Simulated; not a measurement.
# RbMnBr3: the cost of one run

Program: an electronic-structure code. Level of theory: DFT PBE, scalar-relativistic, plane waves, PAW. These are calculated values, not measurements.

3 further runs of the same task are left out: 3 set aside as unsound or not needed.

### Step 1. The structure to begin with

The structure is cubic, space group Pm-3m (No. 221). The conventional cell has a = 4.301 Å, b = 4.301 Å, c = 4.301 Å, α = 90.00°, β = 90.00°, γ = 90.00°. Rb (site symmetry m-3m) has 12 F at 3.04 Å as nearest neighbours. Mn (site symmetry m-3m) has 6 F at 2.15 Å as nearest neighbours. Around F (site symmetry 4/mmm) lie 2 Mn at 2.15 Å and 4 Rb at 3.04 Å.

As a file:

```cif
data_structure
_symmetry_space_group_name_H-M 'Pm-3m'
_symmetry_Int_Tables_number 221
_cell_length_a 4.3012
_cell_length_b 4.3012
_cell_length_c 4.3012
_cell_angle_alpha 90.000
_cell_angle_beta 90.000
_cell_angle_gamma 90.000
_cell_volume 79.57
loop_
_atom_site_label
_atom_site_type_symbol
_atom_site_symmetry_multiplicity
_atom_site_Wyckoff_symbol
_atom_site_fract_x
_atom_site_fract_y
_atom_site_fract_z
_atom_site_occupancy
Rb1 Rb 1 a 0.00000 0.00000 0.00000 1
Mn1 Mn 1 b 0.50000 0.50000 0.50000 1
F1 F 3 c 0.50000 0.00000 0.50000 1
```

It goes back to an entry of the Materials Project, which need not be the stable form.

This cell was relaxed beforehand with the same method: volume 15.91 Å³/atom, gap on the mesh 1.63 eV, site moments up to 4.2 μB.

### Step 2. Swap F → Br

The start of RbMnBr3: fractional positions of relaxed RbMnF3, cell scaled by 1.225, a guess from tabulated radii. Atoms that may carry a moment start with parallel spins.

### Step 3. Probe: one point at the start (RbMnBr3)

input.yaml reads:

```yaml
crystal:
  lattice:
    - [5.2683199025, 0.0, 0.0]
    - [0.0, 5.2683199025, 0.0]
    - [0.0, 0.0, 5.2683199025]
  atoms:
    - { symbol: Rb, position: [0.0, 0.0, 0.0] }
    - { symbol: Mn, position: [0.5, 0.5, 0.5], spin: 4.0 }
    - { symbol: Br, position: [0.5, 0.0, 0.5] }
    - { symbol: Br, position: [0.5, 0.5, 0.0] }
    - { symbol: Br, position: [0.0, 0.5, 0.5] }
basis:
  ecutwfc: 420
kpoints:
  mp_grid: { grid: [4, 4, 4] }
hamiltonian:
  xc: pbe
scf:
  occupations: { method: gaussian, width: 0.1 }
  lower_state_search: "off"
output:
  forces: true
  stress: true
  eigenvalues: true
  populations: true
magnetization:
  spin_polarized: true
```

Command:

```
$ dft run input.yaml --threads 1 --pin off --max-ram 2560MiB --backend cpu --events-out ev --progress --plain --runs-dir out
```

**Question.** How long does this run take on 1 thread of AMD EPYC 9R45 (Zen 5), shared host, and how much memory does it need?

About 2.3 s, with a peak of 0.46 GiB.
